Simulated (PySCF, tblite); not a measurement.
# C₃H₁₀GeS₃Si: geometry, infrared bands and NMR shifts

Aim: predict the infrared bands and NMR shifts of C₃H₁₀GeS₃Si (`[SiH3]S[C@H]1CS[CH2][GeH2][S]1`).

The runs use tblite 0.8.0 and PySCF 2.14.0, with density-fitted response routines of our own; the level of theory stands in each step. All values are computed, except where a source is named. Atoms count from 0, in the outputs and in this text.

### 1 Starting geometry

18 atoms, charge 0, multiplicity 1; geometry from: force field or distance geometry start.

Bonds of the start (Å): Si0–S1 2.17, S1–C2 1.82, C2–C3 1.56, C3–S4 1.84, S4–C5 1.82, C5–Ge6 1.94, Ge6–S7 2.22, S7–C2 1.83, Si0–H8 1.47, Si0–H9 1.46, Si0–H10 1.47, C2–H11 1.11, C3–H12 1.11, C3–H13 1.10, C5–H14 1.11, C5–H15 1.10, Ge6–H16 1.56, Ge6–H17 1.56.

### 2 Optimising the geometry with GFN2-xTB

What the job is given:

```
{"job": {"kind": "relax", "xc": "GFN2-xTB", "basis": "xTB"}, "charge": 0, "multiplicity": 1}
Si     3.417700    -0.061200     0.282600
S      2.119600    -0.059400    -1.459500
C      0.555000    -0.035100    -0.521200
C     -0.574600     0.475100    -1.465200
S     -1.908600     1.316900    -0.523300
C     -2.750600    -0.182400     0.065700
Ge    -1.568900    -1.138900     1.270600
S      0.210300    -1.722800     0.082100
H      3.154600    -1.256300     1.101500
H      4.809400    -0.064600    -0.146900
H      3.148700     1.146600     1.081700
H      0.642000     0.663000     0.336800
H     -0.988700    -0.359800    -2.062800
H     -0.157200     1.222200    -2.161400
H     -3.666900     0.119600     0.619600
H     -3.030000    -0.832800    -0.771800
H     -1.136500    -0.209800     2.440500
H     -2.284100    -2.410700     1.819300
```

Started as:

```sh
$ OMP_NUM_THREADS=1 python probes_run.py task.json out
```

One launch serves the whole session: the jobs run in the order shown.

Standard output:

```text
step      E/eV     max force
  0    -678.86609    1.228
  1    -678.94860    0.676
  2    -678.99902    0.482
  3    -679.01245    0.344
  4    -679.02746    0.217
  5    -679.03384    0.210
  6    -679.04127    0.285
  7    -679.04594    0.232
  8    -679.05026    0.158
  9    -679.05349    0.128
 10    -679.05601    0.109
 11    -679.05791    0.099
 12    -679.05984    0.104
 13    -679.06175    0.119
 14    -679.06330    0.087
 15    -679.06426    0.075
 16    -679.06480    0.043
 17    -679.06514    0.047
 18    -679.06543    0.040
 19    -679.06573    0.049
 20    -679.06611    0.047
 21    -679.06652    0.053
 22    -679.06690    0.047
 23    -679.06719    0.044
 24    -679.06744    0.046
 25    -679.06771    0.039
 26    -679.06800    0.039
 27    -679.06825    0.041
 28    -679.06844    0.032
 29    -679.06860    0.033
 30    -679.06874    0.029
 31    -679.06888    0.029
 32    -679.06902    0.033
 33    -679.06916    0.029
 34    -679.06929    0.030
 35    -679.06942    0.038
 36    -679.06955    0.037
 37    -679.06968    0.027
 38    -679.06979    0.031
 39    -679.06990    0.030
 40    -679.07000    0.027
 41    -679.07012    0.033
 42    -679.07024    0.032
 43    -679.07038    0.028
 44    -679.07052    0.036
 45    -679.07070    0.036
 46    -679.07093    0.051
 47    -679.07124    0.051
 48    -679.07159    0.065
 49    -679.07195    0.066
 50    -679.07229    0.043
 51    -679.07261    0.040
 52    -679.07294    0.047
 53    -679.07328    0.067
 54    -679.07357    0.059
 55    -679.07375    0.032
 56    -679.07384    0.019
 57    -679.07391    0.018
 58    -679.07398    0.022
 59    -679.07405    0.022
 60    -679.07413    0.025
 61    -679.07422    0.022
 62    -679.07434    0.030
 63    -679.07448    0.035
 64    -679.07463    0.030
 65    -679.07472    0.020
 66    -679.07478    0.015
 67    -679.07484    0.022
 68    -679.07493    0.027
 69    -679.07504    0.026
 70    -679.07516    0.022
 71    -679.07524    0.020
 72    -679.07530    0.019
 73    -679.07538    0.021
 74    -679.07547    0.023
 75    -679.07554    0.017
 76    -679.07560    0.015
 77    -679.07564    0.016
 78    -679.07567    0.017
 79    -679.07570    0.012
 80    -679.07573    0.012
 81    -679.07575    0.011
 82    -679.07578    0.016
 83    -679.07581    0.016
 84    -679.07586    0.015
 85    -679.07592    0.017
 86    -679.07599    0.019
 87    -679.07604    0.019
 88    -679.07609    0.017
 89    -679.07613    0.015
 90    -679.07618    0.017
 91    -679.07626    0.027
 92    -679.07637    0.034
 93    -679.07648    0.027
 94    -679.07657    0.022
 95    -679.07665    0.021
 96    -679.07674    0.026
 97    -679.07683    0.026
 98    -679.07693    0.019
 99    -679.07702    0.023
100    -679.07712    0.027
101    -679.07726    0.036
102    -679.07743    0.033
103    -679.07742    0.036
104    -679.07766    0.027
105    -679.07776    0.021
106    -679.07791    0.025
107    -679.07799    0.025
108    -679.07811    0.015
109    -679.07817    0.019
110    -679.07824    0.020
111    -679.07832    0.023
112    -679.07839    0.025
113    -679.07846    0.018
114    -679.07850    0.012
115    -679.07853    0.012
116    -679.07856    0.014
117    -679.07859    0.015
118    -679.07862    0.014
119    -679.07865    0.013
120    -679.07868    0.011
121    -679.07872    0.014
122    -679.07876    0.014
123    -679.07878    0.009
```

Relaxation path: (not every step is listed)

| step | energy from step 0 (eV) | largest force (eV/Å) |
| --- | --- | --- |
| 0 | 0.0000 | 1.2277 |
| 1 | -0.0825 | 0.6755 |
| 2 | -0.1329 | 0.4818 |
| 3 | -0.1464 | 0.3440 |
| 4 | -0.1614 | 0.2173 |
| 5 | -0.1678 | 0.2102 |
| 6 | -0.1752 | 0.2850 |
| 7 | -0.1798 | 0.2317 |
| 8 | -0.1842 | 0.1583 |
| 19 | -0.1996 | 0.0488 |
| 30 | -0.2027 | 0.0290 |
| 41 | -0.2040 | 0.0331 |
| 52 | -0.2069 | 0.0466 |
| 63 | -0.2084 | 0.0354 |
| 74 | -0.2094 | 0.0227 |
| 85 | -0.2098 | 0.0166 |
| 96 | -0.2106 | 0.0258 |
| 107 | -0.2119 | 0.0248 |
| 118 | -0.2125 | 0.0143 |
| 119 | -0.2126 | 0.0127 |
| 120 | -0.2126 | 0.0110 |
| 121 | -0.2126 | 0.0145 |
| 122 | -0.2127 | 0.0142 |
| 123 | -0.2127 | 0.0091 |

Distances of close pairs at the start and the end, largest changes first:

| bond | before (Å) | after (Å) | change (Å) |
| --- | --- | --- | --- |
| Ge6–H17 | 1.559 | 1.508 | -0.051 |
| C5–Ge6 | 1.940 | 1.986 | +0.046 |
| C2–C3 | 1.558 | 1.513 | -0.045 |
| Ge6–H16 | 1.555 | 1.512 | -0.044 |
| C5–H14 | 1.112 | 1.087 | -0.026 |
| C3–S4 | 1.837 | 1.816 | -0.021 |
| C2–S7 | 1.825 | 1.846 | +0.021 |
| Si0–S1 | 2.173 | 2.154 | -0.019 |

The final coordinates are the input of the step that follows.

### 3 Infrared spectrum with GFN2-xTB

What the job is given:

```
{"job": {"kind": "ir", "xc": "GFN2-xTB", "basis": "xTB"}, "charge": 0, "multiplicity": 1}
Si     3.495168    -0.220859     0.285615
S      2.132264     0.116901    -1.347340
C      0.535803     0.130804    -0.467465
C     -0.553676     0.485788    -1.456040
S     -2.030222     1.211980    -0.687667
C     -2.820891    -0.278219     0.005921
Ge    -1.606237    -1.047701     1.375773
S      0.276924    -1.518057     0.321784
H      3.399108    -1.607917     0.712770
H      4.768256     0.123472    -0.319331
H      3.085586     0.702686     1.339344
H      0.600649     0.879088     0.325703
H     -0.845444    -0.383340    -2.046734
H     -0.185254     1.262477    -2.128263
H     -3.757085     0.067244     0.436291
H     -3.038674    -0.966079    -0.810901
H     -1.366438    -0.016835     2.455124
H     -2.098596    -2.331908     1.993760
```

Standard output:

```text
mode    cm-1     km/mol
  1      26.7      3.59
  2      45.1      1.35
  3      96.8      2.64
  4     108.1      0.87
  5     125.9      1.96
  6     158.3      6.01
  7     177.4      5.09
  8     198.3      0.61
  9     250.8      0.85
 10     313.6      1.56
 11     358.0      7.68
 12     392.7     39.76
 13     418.9     21.74
 14     506.3     67.29
 15     535.9      7.22
 16     538.4     44.77
 17     566.6     37.75
 18     592.7    104.72
 19     603.3     75.76
 20     638.2     37.20
 21     695.4     78.46
 22     716.3     28.06
 23     731.5    106.68
 24     738.6    191.45
 25     752.6    168.51
 26     771.2    148.74
 27     775.4    158.51
 28     786.6    277.61
 29     874.7     25.26
 30    1029.5     14.44
 31    1050.4      1.17
 32    1109.3     11.90
 33    1118.1      5.63
 34    1143.4     27.73
 35    1209.3      3.21
 36    1257.0      3.67
 37    1395.2      2.13
 38    1423.7      7.26
 39    1888.8    207.28
 40    1968.4    462.57
 41    2291.2    193.54
 42    2343.6    154.74
 43    2377.5    228.39
 44    2920.3      7.73
 45    2954.3      9.06
 46    2978.6      5.96
 47    2987.9      3.00
 48    3008.9      4.50
```

Which atoms move in the most intense modes:

| cm⁻¹ | km/mol | atoms |
| --- | --- | --- |
| 739 | 191.4 | H9 22 %, C5 18 %, H15 11 %, H10 11 % |
| 753 | 168.5 | C3 32 %, H8 11 %, S4 11 %, H10 11 % |
| 775 | 158.5 | H8 26 %, H9 22 %, C2 14 %, H10 13 % |
| 787 | 277.6 | H16 45 %, H17 41 % |
| 1889 | 207.3 | H16 64 %, H17 35 % |
| 1968 | 462.6 | H17 64 %, H16 34 % |
| 2291 | 193.5 | H10 96 % |
| 2378 | 228.4 | H9 97 % |

### 4 Shielding tensors: PBE0/pcSseg-1

Same as in step 3 but for these lines:

```diff
@@ -1,2 +1,2 @@
-{"job": {"kind": "ir", "xc": "GFN2-xTB", "basis": "xTB"}, "charge": 0, "multiplicity": 1}
+{"job": {"kind": "nmr", "xc": "PBE0", "basis": "pcSseg-1"}, "charge": 0, "multiplicity": 1}
 Si     3.495168    -0.220859     0.285615
```

Method: GIAO PBE0/pcSseg-1 NMR shielding, non-relativistic, gas phase.

Standard output:

```text
coarse grid: 73040 points
cycle   1  E = -3680.1221920791  dE =  1.197e-01  |g| = 9.015e-01  |ddm| = 4.193e+00
cycle   2  E = -3680.0942419869  dE =  2.795e-02  |g| = 9.459e-01  |ddm| = 1.241e+00
cycle   3  E = -3680.1920667430  dE = -9.782e-02  |g| = 1.029e-01  |ddm| = 7.856e-01
cycle   4  E = -3680.1936714806  dE = -1.605e-03  |g| = 4.401e-02  |ddm| = 1.550e-01
cycle   5  E = -3680.1941573273  dE = -4.858e-04  |g| = 9.824e-03  |ddm| = 5.940e-02
cycle   6  E = -3680.1941821932  dE = -2.487e-05  |g| = 2.888e-03  |ddm| = 1.588e-02
cycle   7  E = -3680.1941845120  dE = -2.319e-06  |g| = 5.674e-04  |ddm| = 4.714e-03
final grid: 147552 points
cycle   8  E = -3680.1942183871  dE = -5.955e-08  |g| = 6.606e-04  |ddm| = 2.708e-03
cycle   9  E = -3680.1942183274  dE =  5.967e-08  |g| = 8.062e-04  |ddm| = 2.107e-03
cycle  10  E = -3680.1942185094  dE = -1.819e-07  |g| = 6.856e-05  |ddm| = 1.170e-03
cycle  11  E = -3680.1942185105  dE = -1.130e-09  |g| = 1.564e-05  |ddm| = 8.328e-05
cycle  12  E = -3680.1942185105  dE = -3.911e-11  |g| = 2.790e-06  |ddm| = 1.849e-05
converged SCF energy = -3680.1942185105

GIAO shielding tensors (ppm)
atom      isotropic    diamagn.    paramagn.     s11        s22        s33       span
  0 Si     404.020     879.269    -475.249    362.937    400.075    449.047     86.110
  1 S      566.329    1057.789    -491.459    338.729    491.621    868.637    529.908
  2 C      128.154     252.886    -124.732    112.108    124.492    147.862     35.754
  3 C      138.652     248.526    -109.874    125.891    133.352    156.713     30.822
  4 S      478.011    1055.764    -577.753    346.857    418.889    668.287    321.431
  5 C      166.643     254.504     -87.861    153.804    165.397    180.728     26.924
  6 Ge    1428.355    2755.594   -1327.239   1324.978   1456.296   1503.791    178.813
  7 S      565.193    1058.667    -493.474    373.860    502.522    819.196    445.336
  8 H       26.698      29.007      -2.309     22.186     26.280     31.628      9.442
  9 H       27.250      28.113      -0.862     23.441     24.488     33.823     10.382
 10 H       27.092      29.156      -2.064     23.379     25.607     32.288      8.909
 11 H       27.490      33.140      -5.650     22.529     29.811     30.130      7.601
 12 H       28.543      30.946      -2.403     24.748     29.106     31.774      7.026
 13 H       28.807      30.635      -1.828     21.478     30.488     34.456     12.978
 14 H       30.120      29.835       0.285     24.665     27.130     38.565     13.900
 15 H       29.296      30.177      -0.881     24.411     27.415     36.061     11.650
 16 H       26.635      28.855      -2.220     20.358     22.079     37.467     17.109
 17 H       26.896      28.686      -1.790     20.178     20.710     39.799     19.621
```

It took 88 s on 1 thread of Arm Neoverse V1, shared host; peak memory 1.1 GiB.

Shifts follow as δ = σ(reference) − σ, with reference shieldings (ppm) from runs at the same level and on the same kind of geometry: ¹H TMS 31.72, ¹³C TMS 186.9, ²⁹Si TMS 349.2, ³³S CS2 504, ⁷³Ge GeMe4 1331. The references are single molecules in the gas phase. Atoms listed in one row are averaged.

| atoms | environment | σ (ppm) | δ (ppm) |
| --- | --- | --- | --- |
| C2 | sp3 CH bonded to 2 S | 128.2 | 58.8 |
| C3 | sp3 CH2 bonded to S | 138.7 | 48.3 |
| C5 | sp3 CH2 bonded to Ge and S | 166.6 | 20.3 |
| H16 | hydrogen on a germanium bonded to C, S, in a 6-membered ring | 26.64 | 5.08 |
| H17 | hydrogen on a germanium bonded to C, S, in a 6-membered ring | 26.90 | 4.82 |
| H8, H9, H10 | hydrogen on a silicon bonded to S | 27.01 | 4.70 |
| H11 | hydrogen on an sp3 CH bonded to 2 S | 27.49 | 4.23 |
| H12 | hydrogen on an sp3 CH2 bonded to S | 28.54 | 3.17 |
| H13 | hydrogen on an sp3 CH2 bonded to S | 28.81 | 2.91 |
| H15 | hydrogen on an sp3 CH2 bonded to Ge and S | 29.30 | 2.42 |
| H14 | hydrogen on an sp3 CH2 bonded to Ge and S | 30.12 | 1.60 |
| Si0 | silicon bonded to S, 3 H | 404.0 | -54.9 |
| S4 | sulfide sulfur | 478 | 26 |
| S7 | sulfur bonded to C, Ge, in a 6-membered ring | 565 | -61 |
| S1 | sulfur bonded to C, Si | 566 | -63 |
| Ge6 | germanium bonded to C, S, 2 H, in a 6-membered ring | 1428 | -97 |

Charges from the same density, by scheme (e):

| atoms | Mulliken | IAO | Hirshfeld | ESP fit |
| --- | --- | --- | --- | --- |
| Si0 | 0.49 | 0.55 | 0.29 | 0.38 |
| S1 | -0.21 | -0.18 | -0.09 | -0.28 |
| C2 | -0.48 | -0.26 | -0.04 | -0.05 |
| C3 | -0.24 | -0.35 | -0.09 | -0.37 |
| S4 | 0.01 | 0.09 | 0.00 | -0.14 |
| C5 | -0.56 | -0.60 | -0.16 | -0.45 |
| Ge6 | 0.36 | 0.57 | 0.31 | 0.38 |
| S7 | -0.14 | -0.17 | -0.09 | -0.23 |

Mayer bond orders: Si0–S1 0.91, S1–C2 1.00, C2–C3 0.94, C3–S4 1.02, S4–C5 0.97, C5–Ge6 0.89, Ge6–S7 0.98, S7–C2 0.97.

Ring of atoms C2, C3, S4, C5, Ge6, S7: NICS(0) -2.4, NICS(1) -1.6, NICS(1)zz 7.5 ppm (means of both faces).

Orbitals, density, ELF and potential are computed afterwards from the orbital file.

Frontier orbitals at PBE0/pcSseg-1, with the share of their density that lies nearest to each atom:

| orbital | energy (eV) | lies on |
| --- | --- | --- |
| HOMO | -6.54 | S4 59 %; S7 10 %; C5 7 % |
| LUMO | -0.18 | S1, S7 about 17 % each; Si0 10 %; C2 9 % |

ELF in a plane through or near 7 of the atoms.

Ten even steps from ' ' (0.00) to '@' (1.00):
```
                                                        
                                                        
                                                        
                          ++++                          
                --++--  ..@@@@==  ..==--                
              ::##%%%%....@@@@++..==##++..              
              ::%%@@%%==  **::--++**##==                
      ==@@++  ..##::::##++%%::++##++++..                
    ::@@@@@@++--%%==--%%--++%%++====**==--..            
    ++@@@@@@%%..++%%==**::::==    ==--::####==          
    ==@@@@@@..##--==..::++**--..::##**--%%@@**          
      --##**  --  ::  ::++**++--....##**====..          
        ..::--==++::  ==####**::++**..--                
            --++==..  ==####==..==**..::                
              ....    ::==--..::::==##==                
                                ::**%%**..              
                                  --==::                
                                                        
                                                        
                                                        
```
The map spans 14.8 Å across and 10.5 Å up, centred on the molecule. Atoms in the plane (x, y in Å): Si0 (-3.5, -0.4), C2 (-0.6, 0.5), C3 (0.5, 1.6), C5 (2.8, 0.1), Ge6 (1.7, -1.5), H9 (-4.8, 0.2), H13 (0.1, 2.6).

On the surface of density 0.002 e/bohr³ the electrostatic potential runs from -0.92 V near S1 to 1.33 V near H9.

### 5 What came out

```
                                                              quantity                                               value
                             strongest single infrared mode (GFN2-xTB)                               1968 cm⁻¹, 463 km/mol
                                          zero-point energy (GFN2-xTB)                                       71.4 kcal/mol
                                ¹³C shifts against TMS (PBE0/pcSseg-1)                                58.8, 48.3, 20.3 ppm
¹H shifts against TMS (PBE0/pcSseg-1, means over atoms taken as alike)  5.08, 4.82, 4.70, 4.23, 3.17, 2.91, 2.42, 1.60 ppm
                               ²⁹Si shifts against TMS (PBE0/pcSseg-1)                                           -54.9 ppm
                                ³³S shifts against CS2 (PBE0/pcSseg-1)                                    26, -61, -63 ppm
                             ⁷³Ge shifts against GeMe4 (PBE0/pcSseg-1)                                             -97 ppm
                                 surface potential, least and greatest                                  -0.92 V and 1.33 V
```

What this shows: The optimisation took 123 steps and gained 0.213 eV; among the close pairs (by a distance rule), Ge6–H17 changed most, from 1.559 to 1.508 Å. All 48 modes are real, so the xTB geometry is a minimum. The strongest single mode, at 1968 cm⁻¹, moves mainly H17 and H16. GFN2-xTB is a fitted tight-binding method: band positions and strengths are rough. Its intensities can rank the bands wrongly. At PBE0/pcSseg-1: The widest tensor belongs to S1: span 530 ppm, with a paramagnetic part of -491 ppm. Spin-orbit coupling is left out, which matters for shieldings and couplings at and beside the heavy atoms.
